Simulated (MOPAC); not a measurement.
# SiN2H4Cl2 (Si(NH2)2Cl2): a chain of runs

Aim: a structure relaxation (singlet SiN2H4Cl2, PM6), then vibrational wavenumbers (singlet SiN2H4Cl2, PM6), then the charge distribution (singlet SiN2H4Cl2, PM6), then the vertical excitations (singlet SiN2H4Cl2, INDO/S(20 orbitals)), then a single-point energy (doublet [SiN2H4Cl2]+, PM6), then a geometry optimisation (doublet [SiN2H4Cl2]+, PM6) of Cl2H4N2Si. 

Program for the calculation: MOPAC 23.2.5.

7 further runs of the same task are left out: 2 that didn't finish, 5 set aside as unsound or not needed.

### Step 1. The molecule

SiN2H4Cl2: 9 atoms, total charge 0, spin state singlet. As SMILES, `N[Si](N)(Cl)Cl`. The coordinates come from a GFN2-xTB relaxation. This is one conformer, not always the lowest. The run starts from this shape.

Bond lengths: Si1–N2 1.722 Å, Si1–N5 1.712 Å, Si1–Cl8 2.028 Å, Si1–Cl9 2.012 Å, N2–H3 1.007 Å, N2–H4 1.007 Å, N5–H6 1.005 Å, N5–H7 1.005 Å. Some angles: N2–Si1–N5 114.1°, N2–Si1–Cl8 113.1°, N2–Si1–Cl9 105.0°, N5–Si1–Cl8 104.6°, N5–Si1–Cl9 108.4°, Cl8–Si1–Cl9 111.6°, Si1–N2–H3 120.0°, Si1–N2–H4 120.1°, Si1–N5–H6 120.7°, Si1–N5–H7 121.4°.

### Step 2. A structure relaxation at PM6 (COSMO acetonitrile) (run 1)

Input file cl2h4n2si.mop:

```
PM6 CYCLES=300 LBFGS EPS=35.7 GNORM=0.05 THREADS=1 AUX(PRECISION=6)
Cl2H4N2Si optimise
N[Si](N)(Cl)Cl
Si    0.000000  0    0.000000  0    0.000000  0   0   0   0
N     1.721672  1    0.000000  0    0.000000  0   1   0   0
H     1.007003  1  120.016870  1    0.000000  0   2   1   0
H     1.007217  1  110.446560  1 -146.535570  1   2   3   1
N     1.712252  1  114.106430  1   67.201440  1   1   2   3
H     1.004814  1  120.687110  1   58.478360  1   5   1   2
H     1.004685  1  111.769100  1  152.871670  1   5   6   1
Cl    2.027874  1  104.615990  1   32.393820  1   1   5   7
Cl    2.011670  1  108.442460  1  151.570000  1   1   5   7
```

On the command line:

```bash
mopac cl2h4n2si.mop
```

cl2h4n2si.out:

```text
MOPAC v23.2.5
PM6 CALCULATION RESULTS
[...]
 *  GNORM      - EXIT WHEN GRADIENT NORM DROPS BELOW 0.050
[...]
           Empirical Formula: H4 N2 Si Cl2  =     9 atoms
      MOLECULAR POINT GROUP   :   C1
[...]
 CYCLE:     1 TIME:   0.012 TIME LEFT:  2.00D  GRAD.:    28.939 HEAT: -120.6166
[...]
 CYCLE:    85 TIME:   0.008 TIME LEFT:  2.00D  GRAD.:     0.041 HEAT: -125.6901
[...]
     HERBERTS TEST WAS SATISFIED IN BFGS
     SCF FIELD WAS ACHIEVED
[...]
          FINAL HEAT OF FORMATION =       -125.69519 KCAL/MOL =    -525.90869 KJ/MOL
          VAN DER WAALS AREA      =        133.93 SQUARE ANGSTROMS
          DIELECTRIC ENERGY       =         -0.51604 EV
          COSMO AREA              =        133.93 SQUARE ANGSTROMS
          COSMO VOLUME            =        125.64 CUBIC ANGSTROMS
          GRADIENT NORM           =          0.15837          =       0.05279 PER ATOM
          IONIZATION POTENTIAL    =         10.185855 EV
          HOMO LUMO ENERGIES (EV) =        -10.186  0.137
          NO. OF FILLED LEVELS    =         16
          MOLECULAR WEIGHT        =        131.0365         POINT GROUP:  C2
[...]
              NET ATOMIC CHARGES AND DIPOLE CONTRIBUTIONS
  ATOM NO.   TYPE          CHARGE      No. of ELECS.   s-Pop       p-Pop       d-Pop
    1         Si           0.361250        3.6388     0.91803     1.36910     1.35162
    2          N          -0.498818        5.4988     1.46063     4.03818
    3          H           0.278100        0.7219     0.72190
    4          H           0.277625        0.7224     0.72237
    5          N          -0.498451        5.4985     1.46050     4.03795
    6          H           0.278742        0.7213     0.72126
    7          H           0.278110        0.7219     0.72189
    8         Cl          -0.232409        7.2324     1.99164     5.23821     0.00256
    9         Cl          -0.244148        7.2441     1.99167     5.24994     0.00254
 DIPOLE           X         Y         Z       TOTAL
 POINT-CHG.     2.795     3.774    -1.889     5.062
 HYBRID         0.031     0.029    -0.037     0.056
 SUM            2.826     3.803    -1.926     5.115
[...]
 * JOB ENDED NORMALLY *
[...]
```

Wall time 0.64 s (1 thread of Arm Neoverse V2, shared host).

Step by step:

```tsv
step	energy from the first frame kept (eV)
0	0.0000
4	-0.0735
8	-0.1167
12	-0.1734
16	-0.2011
20	-0.2061
24	-0.2077
28	-0.2074
32	-0.2066
36	-0.2106
40	-0.1769
44	-0.1977
48	-0.1268
52	-0.1185
56	-0.2145
60	-0.2183
64	-0.2187
68	-0.2195
72	-0.2201
76	-0.2201
80	-0.2200
84	-0.2200
```

After the run. Bond lengths: Si1–N2 1.675 Å, Si1–N5 1.674 Å, Si1–Cl8 2.036 Å, Si1–Cl9 2.038 Å, N2–H3 1.019 Å, N2–H4 1.019 Å, N5–H6 1.019 Å, N5–H7 1.019 Å. Some angles: N2–Si1–N5 112.5°, N2–Si1–Cl8 111.6°, N2–Si1–Cl9 107.6°, N5–Si1–Cl8 107.7°, N5–Si1–Cl9 111.6°, Cl8–Si1–Cl9 105.8°, Si1–N2–H3 125.5°, Si1–N2–H4 125.3°, Si1–N5–H6 125.5°, Si1–N5–H7 125.2°.

### Step 3. The harmonic vibrations at PM6 (COSMO acetonitrile) (run 2)

Input file calc.mop:

```
PM6 ISOTOPE EPS=35.7 THERMO FORCE AUX(PRECISION=6) T=10M THREADS=1
Cl2H4N2Si
N[Si](N)(Cl)Cl
Si     0.000000 +1     0.000000 +1     0.000000 +1
N      1.674666 +1     0.000000 +1     0.000000 +1
H      2.267053 +1     0.829033 +1     0.000000 +1
H      2.263104 +1    -0.832094 +1     0.014831 +1
N     -0.640071 +1     1.368810 +1    -0.721521 +1
H     -0.194882 +1     1.912532 +1    -1.459928 +1
H     -1.547765 +1     1.778414 +1    -0.503533 +1
Cl    -0.748215 +1    -0.109379 +1     1.889974 +1
Cl    -0.615918 +1    -1.701258 +1    -0.939053 +1
```

On the command line:

```bash
mopac calc.mop
```

calc.out:

```text
MOPAC v23.2.5
PM6 CALCULATION RESULTS
[...]
           Empirical Formula: H4 N2 Si Cl2  =     9 atoms
      MOLECULAR POINT GROUP   :   C2
[...]
 DIPOLE           X         Y         Z       TOTAL
 POINT-CHG.     2.795     3.774    -1.889     5.062
 HYBRID         0.031     0.029    -0.037     0.056
 SUM            2.826     3.803    -1.926     5.115
          GRADIENT NORM =   0.42760
[...]
          ZERO POINT ENERGY      29.270 KCAL/MOL
[...]
 FREQUENCY            53.31         N 2 -- H 4         +24.6% (342.6%)      0.0%
[...]
 FREQUENCY           127.61         Si1 -- N 5         +17.6% (176.7%)     46.5%
[...]
 FREQUENCY          2722.24         N 5 -- H 7         +27.1% ( 53.2%)     98.3%
[...]
 FREQUENCY          2722.61         N 2 -- H 4         +28.0% ( 54.1%)     98.4%
[...]
 FREQUENCY          2763.56         N 5 -- H 6         +27.3% ( 51.5%)     98.2%
[...]
 FREQUENCY          2773.28         N 2 -- H 3         +28.2% ( 52.2%)     98.2%
[...]
   TEMP. (K)   PARTITION FUNCTION   H.O.F.    ENTHALPY  HEAT CAPACITY ENTROPY
                                   KCAL/MOL   CAL/MOLE    CAL/K/MOL  CAL/K/MOL
 298.00  VIB.     0.1360D+03                  3399.9651    20.7576    21.1721
         ROT.     0.1446D+06                   888.2803     2.9808    26.5929
         INT.     0.1968D+08                  4288.2454    23.7384    47.7650
         TRA.     0.1450D+28                  1480.4672     4.9680    40.5215
         TOT.                     -125.695    5768.7125    28.7064    88.2865
 200.00  VIB.     0.1970D+02                  1588.5250    15.8795    13.8657
         ROT.     0.7953D+05                   596.1613     2.9808    25.4042
[...]
           FORCE CONSTANT IN CARTESIAN COORDINATES (Millidynes/A)
    ATOM   CHEMICAL       X               Y               Z
   NUMBER   SYMBOL  FORCE CONSTANT  FORCE CONSTANT  FORCE CONSTANT
      1      Si        7.091764        5.468520        3.325589
      2       N        7.930053        5.626437        0.653309
      3       H        1.939582        3.036886        0.085653
      4       H        1.897125        3.040075        0.069107
      5       N        5.087922        5.464649        3.657228
      6       H        1.292944        1.550095        2.219082
      7       H        3.398136        1.050647        0.557523
      8      Cl        0.438178        0.195144        1.809329
      9      Cl        0.403777        1.500124        0.538750
[...]
 * JOB ENDED NORMALLY *
[...]
```

Run time: 0.3 s. Hardware: 1 thread of Arm Neoverse V2, shared host.

### Step 4. Energy and one-electron properties at PM6 (COSMO acetonitrile) (run 3)

Input file cl2h4n2si.mop:

```
PM6 MULLIK EPS=35.7 1SCF DENSITY AUX(PRECISION=6) THREADS=1
PM6 properties
N[Si](N)(Cl)Cl
Si     0.000000 1     0.000000 1     0.000000 1
N      1.674666 1     0.000000 1     0.000000 1
H      2.267053 1     0.829033 1     0.000000 1
H      2.263104 1    -0.832094 1     0.014831 1
N     -0.640071 1     1.368810 1    -0.721521 1
H     -0.194882 1     1.912532 1    -1.459928 1
H     -1.547765 1     1.778414 1    -0.503533 1
Cl    -0.748215 1    -0.109379 1     1.889974 1
Cl    -0.615918 1    -1.701258 1    -0.939053 1
```

On the command line:

```bash
mopac cl2h4n2si.mop
```

cl2h4n2si.out:

```text
MOPAC v23.2.5
PM6 CALCULATION RESULTS
[...]
           Empirical Formula: H4 N2 Si Cl2  =     9 atoms
      MOLECULAR POINT GROUP   :   C2
[...]
     SCF FIELD WAS ACHIEVED
[...]
          FINAL HEAT OF FORMATION =       -125.69519 KCAL/MOL =    -525.90869 KJ/MOL
          VAN DER WAALS AREA      =        133.93 SQUARE ANGSTROMS
          DIELECTRIC ENERGY       =         -0.51600 EV
          COSMO AREA              =        133.93 SQUARE ANGSTROMS
          COSMO VOLUME            =        125.64 CUBIC ANGSTROMS
          IONIZATION POTENTIAL    =         10.185847 EV
          HOMO LUMO ENERGIES (EV) =        -10.186  0.137
          NO. OF FILLED LEVELS    =         16
          MOLECULAR WEIGHT        =        131.0365         POINT GROUP:  C2
[...]
                             CARTESIAN COORDINATES
   1   Si        0.000000000     0.000000000     0.000000000
   2    N        1.674666000     0.000000000     0.000000000
   3    H        2.267053000     0.829033000     0.000000000
   4    H        2.263104000    -0.832094000     0.014831000
   5    N       -0.640071000     1.368810000    -0.721521000
   6    H       -0.194882000     1.912532000    -1.459928000
   7    H       -1.547765000     1.778414000    -0.503533000
   8   Cl       -0.748215000    -0.109379000     1.889974000
   9   Cl       -0.615918000    -1.701258000    -0.939053000
           Empirical Formula: H4 N2 Si Cl2  =     9 atoms
      MOLECULAR POINT GROUP   :   C2
[...]
              NET ATOMIC CHARGES AND DIPOLE CONTRIBUTIONS
  ATOM NO.   TYPE          CHARGE      No. of ELECS.   s-Pop       p-Pop       d-Pop
    1         Si           0.361255        3.6387     0.91804     1.36911     1.35159
    2          N          -0.498817        5.4988     1.46063     4.03818
    3          H           0.278094        0.7219     0.72191
    4          H           0.277620        0.7224     0.72238
    5          N          -0.498454        5.4985     1.46050     4.03795
    6          H           0.278736        0.7213     0.72126
    7          H           0.278106        0.7219     0.72189
    8         Cl          -0.232396        7.2324     1.99164     5.23820     0.00256
    9         Cl          -0.244142        7.2441     1.99167     5.24993     0.00254
 DIPOLE           X         Y         Z       TOTAL
 POINT-CHG.     2.795     3.774    -1.888     5.062
 HYBRID         0.031     0.029    -0.037     0.056
 SUM            2.826     3.803    -1.926     5.114
[...]
 * JOB ENDED NORMALLY *
[...]
```

It took 0.04 s on 1 thread of Arm Neoverse V2, shared host.

Atomic charges (e):

```tsv
atom	program's own	Mulliken
Si1	+0.361	+0.901
N2	-0.499	-0.747
H3	+0.278	+0.321
H4	+0.278	+0.319
N5	-0.498	-0.747
H6	+0.279	+0.321
H7	+0.278	+0.320
Cl8	-0.232	-0.337
Cl9	-0.244	-0.350
```

(Part 1 of 2 ends here.)
